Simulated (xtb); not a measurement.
**C2H5ClGeO (SMILES C[C](=O)[GeH2][Cl]): GFN1-xTB**

Wanted: ionisation and attachment energies of C2H5ClGeO. 

Program for the calculation: xtb 6.7.1 later snapshot.

5 further runs of the same task are left out: 5 set aside as unsound or not needed.

## 1. The system as given

C2H5ClGeO: 10 atoms, total charge 0, spin state singlet. SMILES: `C[C](=O)[GeH2][Cl]`. Geometry: optimised at GFN1-xTB. This is one conformer, not always the lowest.

Bond lengths: C1–C2 1.502 Å, C2–O3 1.204 Å, C2–Ge4 1.991 Å, Ge4–Cl5 2.142 Å, C1–H6 1.091 Å, C1–H7 1.088 Å, C1–H8 1.091 Å, Ge4–H9 1.483 Å, Ge4–H10 1.483 Å. Some angles: C1–C2–O3 121.6°, C1–C2–Ge4 120.6°, O3–C2–Ge4 117.8°, C2–Ge4–Cl5 112.2°, C2–C1–H6 108.9°, C2–C1–H7 111.2°, C2–C1–H8 109.0°, C2–Ge4–H9 110.1°, C2–Ge4–H10 110.2°, Cl5–Ge4–H9 107.9°.

## 2. Charged excitations at GFN1-xTB

mol.xyz

```xyz
10

C     -0.57292500    -1.39032200    -0.19304500
C      0.54188900    -0.51108600     0.29694700
O      1.52957600    -0.97042100     0.80975800
Ge     0.42580600     1.46818700     0.11404600
Cl    -1.41029100     2.09033200    -0.79693500
H     -1.49380200    -1.11645600     0.32456700
H     -0.34858800    -2.44133200    -0.02133100
H     -0.72482900    -1.21054000    -1.25865300
H      0.51165700     2.10997200     1.44858700
H      1.54151600     1.97164500    -0.72394200
```

On the command line:

```bash
$ xtb mol.xyz --gfn 1 --acc 0.001 --vipea -P 1 > out.txt
```

The program printed:

```text
* xtb version 6.7.1
[...]
          :  # basis functions                  42          :
[...]
          :  # electrons                        30          :
[...]
          :  Hamiltonian                  GFN1-xTB          :
[...]
          :  net charge                          0          :
          :  unpaired electrons                  0          :
[...]
   *** convergence criteria satisfied after 14 iterations ***
[...]
         ::                     SUMMARY                     ::
         :::::::::::::::::::::::::::::::::::::::::::::::::::::
         :: total energy             -17.579148601392 Eh    ::
         :: gradient norm              0.000054537868 Eh/a0 ::
         :: HOMO-LUMO gap              3.343033753707 eV    ::
         ::.................................................::
         :: SCC energy               -17.709891878512 Eh    ::
         :: -> electrostatic           0.053365485423 Eh    ::
         :: repulsion energy           0.134440722328 Eh    ::
         :: dispersion energy         -0.003697445209 Eh    ::
         :: halogen bond corr.         0.000000000000 Eh    ::
         :: add. restraining           0.000000000000 Eh    ::
         :: total charge              -0.000000000000 e     ::
         :::::::::::::::::::::::::::::::::::::::::::::::::::::
[...]
        16        1.0000           -0.0575037              -1.5648 (HOMO)
        17                         -0.0046221              -0.1258 (LUMO)
[...]
     #   Z sym  total        # sym  WBO       # sym  WBO       # sym  WBO
 ---------------------------------------------------------------------------
     1   6      3.986 --     7      0.986     8      0.983     6      0.983
                             2      0.966
     2   6      3.749 --     3      1.508     4      1.146     1      0.966
     3   8      1.871 --     2      1.508     4      0.245
     4  32      4.390 --     2      1.146     5      1.097     9      0.928
                            10      0.928     3      0.245
     5  17      1.182 --     4      1.097
     6   1      1.046 --     1      0.983
     7   1      1.017 --     1      0.986
     8   1      1.047 --     1      0.983
     9   1      0.997 --     4      0.928
    10   1      0.997 --     4      0.928
 ---------------------------------------------------------------------------
[...]
          | TOTAL ENERGY              -17.756562510110 Eh   |
          | GRADIENT NORM               0.177244040791 Eh/α |
          | HOMO-LUMO GAP               1.438982996359 eV   |
           -------------------------------------------------
[...]
```

Standard error:

```text
normal termination of xtb
```

Run time: 0.05 s. Hardware: 1 thread of Arm Neoverse V1, shared host.

## 3. Outcome

At GFN1-xTB:

| quantity | value |
| --- | --- |
| total energy | -17.57915 Eh |
| dispersion energy | -9.71 kJ/mol |
| vertical ionisation energy (program's own) | 9.57 eV |
| vertical electron affinity (program's own) | -0.02 eV |
